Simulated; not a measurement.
# AlGa5Sb6: a closer look at a trial structure

This session takes a relaxed cell of AlGa5Sb6 and sets out to compute bands, density of states and charges, tighten the relaxation and test it by its phonons.

Computed with an electronic-structure code (DFT PBE, scalar-relativistic, plane waves, PAW, unless a step's input says otherwise).

1 further run of the same task is left out (set aside as unsound or not needed). Runs told in other sessions of the task aren't counted.

## Step 1: The system as given

The structure is trigonal, space group P3m1 (No. 156). Conventional cell: a = 4.381 Å, b = 4.381 Å, c = 21.662 Å, α = 90.00°, β = 90.00°, γ = 120.00°. Al (site symmetry 3m) is surrounded by 4 Sb at 2.69 to 2.71 Å. Ga (site symmetry 3m) has 4 Sb at 2.69 to 2.70 Å in its first shell of neighbours. Sb (site symmetry 3m) has 3 Al at 2.69 Å and 1 Ga at 2.70 Å in its first shell of neighbours. Sb (site symmetry 3m) has 4 Ga at 2.69 to 2.70 Å in its first shell of neighbours. Only part of the 12 independent sites is listed.

As a file:

```
Al Ga Sb
1.0
     4.38071    0.00000    0.00000
    -2.19035    3.79381    0.00000
     0.00000    0.00000   21.66196
Al Ga Sb
1 5 6
Cartesian
  0.0000 2.5292 7.2182
  2.1904 1.2646 3.6112
  2.1904 1.2646 10.8400
  2.1904 1.2646 18.0547
  0.0000 2.5292 0.0020
  0.0000 2.5292 14.4458
  2.1904 1.2646 6.3115
  2.1904 1.2646 13.5383
  2.1904 1.2646 20.7553
  0.0000 2.5292 2.7026
  0.0000 2.5292 9.9260
  0.0000 2.5292 17.1463
```

It is the end of an earlier relaxation with the same method, from a generated guess; it is a trial structure. At a tolerance of 0.05 Å it has space group P3m1 (No. 156); it has 30.00 Å³/atom, an uncorrected energy of -0.15 eV/atom over the elements.

## Step 2: Static run: bands, density of states and charges

The input, input.yaml:

```yaml
crystal:
  lattice:
    - [4.3807087957, 0.0, 0.0]
    - [-2.1903543979, 3.7938051037, 0.0]
    - [0.0, 0.0, 21.6619562]
  atoms:
    - { symbol: Al, position: [0.3333333333, 0.6666666667, 0.333218] }
    - { symbol: Ga, position: [0.6666666667, 0.3333333333, 0.166706] }
    - { symbol: Ga, position: [0.6666666667, 0.3333333333, 0.500418] }
    - { symbol: Ga, position: [0.6666666667, 0.3333333333, 0.833475] }
    - { symbol: Ga, position: [0.3333333333, 0.6666666667, 9.4e-05] }
    - { symbol: Ga, position: [0.3333333333, 0.6666666667, 0.666872] }
    - { symbol: Sb, position: [0.6666666667, 0.3333333333, 0.291363] }
    - { symbol: Sb, position: [0.6666666667, 0.3333333333, 0.624982] }
    - { symbol: Sb, position: [0.6666666667, 0.3333333333, 0.958147] }
    - { symbol: Sb, position: [0.3333333333, 0.6666666667, 0.124761] }
    - { symbol: Sb, position: [0.3333333333, 0.6666666667, 0.458224] }
    - { symbol: Sb, position: [0.3333333333, 0.6666666667, 0.79154] }
basis:
  ecutwfc: 420
kpoints:
  mp_grid: { grid: [12, 12, 2] }
  band_path:
    path:
      - [[0.0, 0.0, 0.0], [0.5, 0.0, 0.0], [0.33333333, 0.33333333, 0.0], [0.0, 0.0, 0.0], [0.0, 0.0, 0.5], [0.5, 0.0, 0.5], [0.33333333, 0.33333333, 0.5], [0.0, 0.0, 0.5]]
      - [[0.5, 0.0, 0.5], [0.5, 0.0, 0.0]]
      - [[0.33333333, 0.33333333, 0.5], [0.33333333, 0.33333333, 0.0]]
    npoints: 10
hamiltonian:
  xc: pbe
scf:
  occupations: { method: gaussian, width: 0.1 }
  n_extra_bands: 30
output:
  forces: true
  stress: true
  eigenvalues: true
  populations: true
  dos: { projected: true, de: 0.02, nscf_kmesh: { grid: [15, 15, 3] } }
  bader: false
  write_density: true
  write_potential: true
  elf: true
  volumetric_format: npy
```

Run with:

```sh
$ dft run input.yaml --threads 4 --pin off --max-ram 8192MiB --backend cpu --events-out ev --progress --plain --runs-dir out
```

The program printed:

```text
Warning: RAYON_NUM_THREADS=4 ignored (pool sized by the plan → 4); use --threads N
scf.n_extra_bands = 30 over 79 filled bands (N_el = 158.0): the run solves 109 bands
Engine: dft, aarch64-unknown-linux-gnu
Pseudopotentials: kind: paw
Pseudopotential: Al, paw, valence charge 3, recommended cutoff 420 eV (normal), Al.paw
Pseudopotential: Ga, paw, valence charge 13, recommended cutoff 420 eV (normal), Ga.paw
Pseudopotential: Sb, paw, valence charge 15, recommended cutoff 420 eV (normal), Sb.paw
Functional definition: PBE
  parameter kappa = 0.804
  parameter beta = 0.06672455060314922
  exchange = pbe_x(kappa = kappa, mu = beta*pi^2/3)
  correlation = pbe_c(beta = beta)
Crystal: 12 atoms, lattice volume = 360.012 Å³
Basis set: ecut = 420 eV, 7099 PW (Γ), exchange–correlation on 60×60×300 points (8 copies of the dense FFT grid, shifted against one another)
Bands: 109, of which v1, the nominal top of the filled ones, is band 79 counted from 1 (78 counted from 0)
Symmetry: 6 space group operations
Space group: P3m1 (ITA 156), of the structure as read, at distance tolerance 7.1e-5 Å
k-points: 38 of 288 (time reversal used)
Non-local potential: Al, projectors of the file, l = 0: 2, l = 1: 2, l = 2: 1
Non-local potential: Ga, projectors of the file, l = 0: 2, l = 1: 2, l = 2: 3, l = 3: 1
Non-local potential: Sb, projectors of the file, l = 0: 2, l = 1: 2, l = 2: 2, l = 3: 2
PAW form: soft (Blöchl's): semilocal exchange-correlation on the pseudo side does not see the compensation charge
PAW one-centre angular grid: Al, 110 points (default); XC on 64 Gauss nodes
PAW one-centre angular grid: Ga, 590 points (default); XC on 64 Gauss nodes
PAW one-centre angular grid: Sb, 590 points (default); XC on 64 Gauss nodes
Initial density: superposition of atomic densities (neutral atoms: chi_scale 0, normalization atom), corrected by the library's trained network
Initial wavefunctions: pseudopotential atomic-orbital guess
Functional: x = pbe(κ = 0.804, μ = 0.2195149727645171), c = pbe(β = 0.06672455060314922)
SCF iter   1: F=—  HF=-58361.394001 eV  |F-HF|=—  |Δ(HF+E_count)|=         —  Δρ=1.21e-3  dr2=1.43e-2  ethr=1.77e-3  ⟨swp⟩=6.1  Hψ=16667  notcnv=0  defer=228
preconditioner: auto → Resta (q_TF=auto, 2.378 Å⁻¹)  ε∞=2.8  [insulator: Δε(μ)=0.169 eV  Ē_g=14.631 eV  σ=0.100 eV  W_gap=0.65  n_scr=82 (ndim 8)  ℏωp=19.4 eV  f_vac=0.082  D(μ)=0.16/eV (n_scr^D=0)  ε∞_Penn≈2.8]
SCF iter   2: F=—  HF=-58361.385665 eV  |F-HF|=—  |Δ(HF+E_count)|=   8.34e-3  Δρ=7.65e-4  dr2=6.56e-3  ethr=9.07e-6  ⟨swp⟩=2.0  Hψ=6641  notcnv=0  defer=283
SCF iter   3: F=—  HF=-58361.385436 eV  |F-HF|=—  |Δ(HF+E_count)|=   2.30e-4  Δρ=4.15e-4  dr2=2.95e-3  ethr=4.15e-6  ⟨swp⟩=2.0  Hψ=5103  notcnv=0  defer=283
SCF iter   4: F=—  HF=-58361.385786 eV  |F-HF|=—  |Δ(HF+E_count)|=   3.50e-4  Δρ=2.38e-4  dr2=9.15e-4  ethr=1.87e-6  ⟨swp⟩=2.0  Hψ=4134  notcnv=0  defer=283
SCF iter   5: F=—  HF=-58361.385692 eV  |F-HF|=—  |Δ(HF+E_count)|=   9.40e-5  Δρ=1.12e-4  dr2=6.44e-5  ethr=5.79e-7  ⟨swp⟩=2.0  Hψ=4601  notcnv=0  defer=283
SCF iter   6: F=—  HF=-58361.385770 eV  |F-HF|=—  |Δ(HF+E_count)|=   7.90e-5  Δρ=4.85e-5  dr2=2.73e-5  ethr=4.08e-8  ⟨swp⟩=2.0  Hψ=6911  notcnv=0  defer=299
SCF iter   7: F=—  HF=-58361.385781 eV  |F-HF|=—  |Δ(HF+E_count)|=   1.09e-5  Δρ=2.41e-5  dr2=2.00e-5  ethr=1.73e-8  ⟨swp⟩=2.0  Hψ=5140  notcnv=0  defer=299
SCF iter   8: F=—  HF=-58361.385780 eV  |F-HF|=—  |Δ(HF+E_count)|=   1.01e-6  Δρ=1.38e-5  dr2=5.51e-7  ethr=1.26e-8  ⟨swp⟩=1.9  Hψ=3609  notcnv=0  defer=299
SCF iter   9: F=—  HF=-58361.385781 eV  |F-HF|=—  |Δ(HF+E_count)|=   8.81e-7  Δρ=6.35e-6  dr2=1.48e-7  ethr=3.49e-10  ⟨swp⟩=2.0  Hψ=6246  notcnv=0  defer=299
SCF iter  10: F=-58361.385781 eV  HF=-58361.385781 eV  |F-HF|=2.01e-9  |Δ(HF+E_count)|=   1.43e-8  Δρ=1.62e-6  dr2=1.03e-8  ethr=6.33e-11  ⟨swp⟩=16.8  Hψ=31714  notcnv=0
SCF 1 converged in 10 iterations: F = -58361.385781 eV  dr2 = 1.03e-8
NSCF: frozen V_eff on 93 k-points
NSCF: frozen V_eff on 73 k-points
SCF converged after 10 iterations
Free energy (F): -58361.385781 eV
Harris-Foulkes:  -58361.385781 eV  (|F-HF|=2.01e-9)
Internal energy: -58361.384967 eV  (E = F + TS)
E sigma→0 (E₀):  -58361.385374 eV
Entropy (-TS):   -0.000814 eV (-0.068 meV/atom)
Fermi energy:    7.035937 eV
--- Per-component energies (eV) ---
  E_band       = -1594.093931
  E_kinetic    = 1838.954641
  E_local      = -23533.368118  (includes V_loc(G=0)·N_el)
  E_nonlocal   = 4309.535783
  E_hartree    = 10858.778395
  E_xc         = -1211.189200
  E_vxc        = -890.239256  (∫ρ·V_xc dr)
  E_paw        = -37868.800008  (= ΣΔE_a)
  E_vpaw       = -5036.520595  (= ΣTr[D̂ρ^β])
  E_aug_tail   = -0.000626  (compensation charges beyond the density's cutoff)
  E_ewald      = -12755.295834
  E_smearing   = -0.000814  (= −TS)
  E_closure    = 0.000000  (closes the sum)
  Σ components = -58361.385781   (vs F -58361.385781, Δ=0.00e0)
--- Forces (eV/Å), atoms counted from 1 ---
  atom   1  Al    -0.00000000    -0.00000000    -0.00017621
  atom   2  Ga     0.00000000     0.00000000    -0.00196608
  atom   3  Ga     0.00000000     0.00000000    -0.00198345
  atom   4  Ga     0.00000000     0.00000000    -0.00139772
  atom   5  Ga    -0.00000000    -0.00000000    -0.00108393
  atom   6  Ga     0.00000000    -0.00000000    -0.00108228
  atom   7  Sb     0.00000000     0.00000000     0.00097672
  atom   8  Sb    -0.00000000     0.00000000     0.00160449
  atom   9  Sb     0.00000000     0.00000000     0.00116918
  atom  10  Sb     0.00000000    -0.00000000     0.00126635
  atom  11  Sb     0.00000000    -0.00000000     0.00137558
  atom  12  Sb    -0.00000000    -0.00000000     0.00129193
  max |Σ_I F_I| component: 5.41e-6 eV/Å
--- Stress (GPa, compression-positive) ---
       -0.002144       0.000000      -0.000000
        0.000000      -0.002144       0.000000
       -0.000000       0.000000       0.002175
  P = ⅓ Tr σ = -0.0007 GPa (-0.007 kbar)
--- Band table (eV; the first three rows and the last of 38) ---
  k-point 0: bands = ["-21.7445", "-21.7441", "-21.7421", "-21.7421", "-21.7416", "-21.7416", "-21.7409", "-21.7385", "-21.7385", "-21.7344", "-21.7327", "-21.7327", "-21.7276", "-21.7276", "-21.7267", "-21.7267", "-21.7237", "-21.7237", "-21.7177", "-21.7177", "-21.6819", "-21.6819", "-21.6681", "-21.6581", "-21.6581", "-21.5832", "-21.5688", "-21.5688", "-21.5484", "-21.5484", "-8.0007", "-7.9937", "-7.9884", "-7.9824", "-7.9802", "-7.9802", "-7.9757", "-7.9751", "-7.9751", "-7.9711", "-7.9711", "-7.9687", "-7.9687", "-7.9655", "-7.9655", "-7.9428", "-7.9428", "-7.9376", "-7.9376", "-7.9333", "-7.9333", "-7.9310", "-7.9310", "-7.9294", "-7.9294", "-4.1844", "-3.9548", "-3.8532", "-3.2596", "-3.1693", "-2.6918", "0.8906", "1.8831", "2.0722", "4.1520", "4.3594", "5.8265", "5.8265", "6.0331", "6.0331", "6.0876", "6.0876", "6.5829", "6.5829", "6.6574", "6.6574", "6.7463", "6.9198", "7.0046", "7.0046", "7.1755", "7.4041", "7.6081", "8.0388", "8.4587", "9.5994", "9.5994", "9.9364", "9.9711", "9.9711", "10.0318", "10.0318", "10.6259", "10.7462", "10.7726", "10.7726", "10.8462", "10.8462", "11.3325", "11.3325", "12.6366", "13.2026", "13.2686", "13.3542", "13.5185", "13.5655", "13.5655", "14.3258", "14.3549"]
  k-point 1: bands = ["-21.7445", "-21.7441", "-21.7421", "-21.7421", "-21.7416", "-21.7416", "-21.7409", "-21.7385", "-21.7385", "-21.7344", "-21.7327", "-21.7327", "-21.7276", "-21.7276", "-21.7267", "-21.7267", "-21.7237", "-21.7237", "-21.7177", "-21.7177", "-21.6819", "-21.6819", "-21.6681", "-21.6581", "-21.6581", "-21.5832", "-21.5688", "-21.5688", "-21.5484", "-21.5484", "-8.0007", "-7.9937", "-7.9884", "-7.9824", "-7.9802", "-7.9802", "-7.9757", "-7.9751", "-7.9751", "-7.9711", "-7.9711", "-7.9687", "-7.9687", "-7.9655", "-7.9655", "-7.9428", "-7.9428", "-7.9376", "-7.9376", "-7.9333", "-7.9333", "-7.9310", "-7.9310", "-7.9294", "-7.9294", "-4.1535", "-4.0659", "-3.6437", "-3.5445", "-2.8925", "-2.8163", "1.1139", "1.2806", "2.9349", "3.1346", "5.4545", "5.6658", "5.8623", "5.8623", "5.9141", "5.9141", "6.2859", "6.2859", "6.3499", "6.3499", "6.8500", "6.8500", "6.9291", "6.9291", "7.1834", "7.2932", "7.7228", "7.7703", "7.8236", "8.4164", "9.6953", "9.6953", "9.7292", "9.7292", "9.9328", "10.0025", "10.3528", "10.3528", "10.4240", "10.4240", "11.1386", "11.1386", "11.2128", "11.2128", "11.9066", "12.0525", "12.8326", "12.9089", "13.6350", "13.6350", "13.7491", "13.7672", "14.0341", "14.0341"]
  k-point 2: bands = ["-21.7443", "-21.7441", "-21.7421", "-21.7419", "-21.7416", "-21.7414", "-21.7408", "-21.7385", "-21.7383", "-21.7343", "-21.7328", "-21.7326", "-21.7277", "-21.7275", "-21.7268", "-21.7266", "-21.7238", "-21.7236", "-21.7178", "-21.7177", "-21.6819", "-21.6817", "-21.6679", "-21.6581", "-21.6580", "-21.5830", "-21.5689", "-21.5688", "-21.5484", "-21.5481", "-8.0018", "-7.9948", "-7.9895", "-7.9836", "-7.9807", "-7.9794", "-7.9759", "-7.9743", "-7.9743", "-7.9711", "-7.9703", "-7.9682", "-7.9679", "-7.9646", "-7.9645", "-7.9431", "-7.9428", "-7.9379", "-7.9376", "-7.9337", "-7.9333", "-7.9314", "-7.9310", "-7.9297", "-7.9293", "-4.1244", "-3.8956", "-3.7956", "-3.2038", "-3.1158", "-2.6410", "0.9045", "1.8684", "2.0636", "4.0166", "4.2257", "5.1846", "5.4439", "5.4809", "5.6989", "5.8566", "5.9107", "5.9607", "6.1675", "6.2141", "6.4751", "6.5434", "6.7353", "6.9042", "7.7123", "7.8524", "7.9866", "8.1465", "8.4772", "8.8609", "9.5642", "9.7549", "9.7955", "9.8526", "10.1143", "10.1608", "10.2252", "10.6635", "10.7240", "10.7786", "10.8380", "11.0039", "11.0813", "11.3107", "11.5801", "12.9496", "13.0573", "13.2240", "13.3184", "13.4514", "13.5204", "13.5727", "14.2256", "14.2258"]
  k-point 37: bands = ["-21.7432", "-21.7424", "-21.7416", "-21.7411", "-21.7405", "-21.7402", "-21.7388", "-21.7378", "-21.7372", "-21.7322", "-21.7321", "-21.7314", "-21.7271", "-21.7266", "-21.7265", "-21.7261", "-21.7231", "-21.7231", "-21.7173", "-21.7172", "-21.6807", "-21.6797", "-21.6657", "-21.6585", "-21.6584", "-21.5806", "-21.5698", "-21.5690", "-21.5467", "-21.5462", "-8.0145", "-8.0100", "-8.0060", "-8.0035", "-7.9937", "-7.9774", "-7.9713", "-7.9655", "-7.9645", "-7.9618", "-7.9602", "-7.9585", "-7.9568", "-7.9558", "-7.9542", "-7.9444", "-7.9440", "-7.9396", "-7.9389", "-7.9354", "-7.9347", "-7.9334", "-7.9327", "-7.9324", "-7.9303", "-2.2169", "-2.1786", "-2.1763", "-2.1539", "-2.1408", "-2.0829", "0.5515", "0.6175", "0.7887", "0.7966", "0.8042", "1.6182", "3.1253", "3.1377", "3.6256", "3.6434", "4.3255", "4.3489", "4.5004", "4.5129", "4.5208", "4.5400", "5.3963", "5.4064", "8.3351", "8.5067", "9.0626", "9.2121", "9.9662", "10.0203", "10.0239", "10.2924", "10.9196", "11.0810", "11.9633", "11.9814", "11.9917", "12.0394", "12.2044", "12.2281", "12.6759", "12.9312", "13.0242", "13.0436", "13.2491", "13.2752", "13.3345", "13.4216", "13.6110", "13.8731", "14.0893", "14.1835", "14.2256", "14.3473"]
--- Löwdin populations: 12 sites ---
  site symbol       q [e]
     0     Al      2.9823
     1     Ga     13.2713
     2     Ga     13.2697
     3     Ga     13.2810
     4     Ga     13.2806
     5     Ga     13.2804
     6     Sb     14.9075
     7     Sb     14.6776
     8     Sb     14.6778
     9     Sb     14.6784
    10     Sb     14.7564
    11     Sb     14.6776
  spilling = 0.001642 (of n_electrons = 158.000000)
```

It took 3.5 min on 4 threads of Arm Neoverse V2, shared host; peak memory 2.8 GiB.

Site by site:

```csv
atom,Löwdin electrons
Al1,2.98
Ga2,13.27
Ga3,13.27
Ga4,13.28
Ga5,13.28
Ga6,13.28
Sb7,14.91
Sb8,14.68
Sb9,14.68
Sb10,14.68
Sb11,14.76
Sb12,14.68
```

The Löwdin counts miss 0.26 of the 158 electrons, which the atomic orbitals do not span, so they are no charges.

From bands.tsv, the levels nearest the Fermi level at the path's corners, in eV from the Fermi level:

| point | band 76 | band 77 | band 78 | band 79 | band 80 | band 81 | band 82 | band 83 |
| --- | --- | --- | --- | --- | --- | --- | --- | --- |
| Γ | -0.38 | -0.29 | -0.12 | -0.03 | -0.03 | 0.14 | 0.37 | 0.57 |
| M | -1.69 | -1.61 | -1.58 | -1.18 | 0.50 | 0.65 | 0.87 | 0.97 |
| K | -1.99 | -1.98 | -1.97 | -1.95 | 1.79 | 1.80 | 1.89 | 1.89 |
| Γ | -0.38 | -0.29 | -0.12 | -0.03 | -0.03 | 0.14 | 0.37 | 0.57 |
| A | -0.19 | -0.19 | -0.11 | -0.11 | 0.15 | 0.26 | 0.69 | 0.73 |
| L | -1.95 | -1.92 | -1.31 | -1.29 | 0.69 | 0.79 | 0.91 | 0.91 |
| H | -2.52 | -2.50 | -1.64 | -1.63 | 1.30 | 1.47 | 2.03 | 2.18 |
| A | -0.19 | -0.19 | -0.11 | -0.11 | 0.15 | 0.26 | 0.69 | 0.73 |
| L | -1.95 | -1.92 | -1.31 | -1.29 | 0.69 | 0.79 | 0.91 | 0.91 |
| M | -1.69 | -1.61 | -1.58 | -1.18 | 0.50 | 0.65 | 0.87 | 0.97 |
| H | -2.52 | -2.50 | -1.64 | -1.63 | 1.30 | 1.47 | 2.03 | 2.18 |
| K | -1.99 | -1.98 | -1.97 | -1.95 | 1.79 | 1.80 | 1.89 | 1.89 |

Counts of states by energy window (eV from the Fermi level), total and by projection:

```
from  to  total  Al 3p  Ga 4s  Ga 4p  Sb 5s  Sb 5p
  -8  -7   0.00   0.00   0.00   0.00   0.00   0.00
  -7  -6   4.68   0.03   2.30   0.26   0.23   1.74
  -6  -5   4.08   0.07   1.29   0.31   0.44   1.58
  -5  -4   1.85   0.04   0.46   0.15   0.29   0.73
  -4  -3   5.06   0.30   0.28   1.54   0.20   2.62
  -3  -2   8.91   0.53   0.23   2.69   0.15   5.17
  -2  -1   9.49   0.48   0.11   2.66   0.08   6.05
  -1   0   1.93   0.06   0.01   0.45   0.01   1.38
   0   1   1.42   0.06   0.34   0.31   0.20   0.41
   1   2   7.71   0.38   1.57   1.60   0.88   2.53
   2   3   6.66   0.58   0.52   2.27   0.48   1.81
   3   4   9.86   0.82   0.35   4.12   0.49   2.52
   4   5   8.32   0.61   0.23   3.28   0.42   2.11
   5   6   7.30   0.42   0.17   2.19   0.26   1.64
```

A further 122 or so states lie below the table's range.

Density in a lattice plane of the grid's cell (edges 4.38 and 21.66 Å, at 0.667 of the third edge), which holds Al and Ga and Sb.

Ten even steps from ' ' (0.02 e/Å³) to '@' (43.36 e/Å³):
```
            
            
            
    --      
            
            
    ::      
            
            
            
    --      
            
            
            
            
            
    ..      
            
            
    @@      
```
Columns run along the first of these edges and rows up along the second, over one cell in 6 and 20 even steps from the bottom left corner. Atoms in the plane (fractional): Al at (0.33, 0.33), Ga at (0.33, 0.00), Ga at (0.33, 0.67), Sb at (0.33, 0.12), Sb at (0.33, 0.46), Sb at (0.33, 0.79).

ELF in the same plane.

Ten even steps from ' ' (0.00) to '@' (0.75):
```
##==--++##**
::      ::==
==**++**==--
%%--  --##==
==**==**==  
::--::--::..
%%--  --##**
++--::--++**
..      ..--
****==****--
##--  --##::
::@@@@@@::  
**==  ==**==
@@@@::@@@@**
==..  ..==++
::--==--::--
%%==..==##==
++==..==++..
..******..  
**::--::****
```
Columns run along the first of these edges and rows up along the second, over one cell in 6 and 20 even steps from the bottom left corner. Atoms in the plane (fractional): Al at (0.33, 0.33), Ga at (0.33, 0.00), Ga at (0.33, 0.67), Sb at (0.33, 0.12), Sb at (0.33, 0.46), Sb at (0.33, 0.79).

Both are smooth fields of the valence electrons: close to the nuclei they are not physical.

Outside the cores ELF peaks at 0.92 on the Al–Sb line, 1.0 Å from Al; 0.72 on the Ga–Sb line, 1.3 Å from Ga.

(Continued in part 2 of 3.)
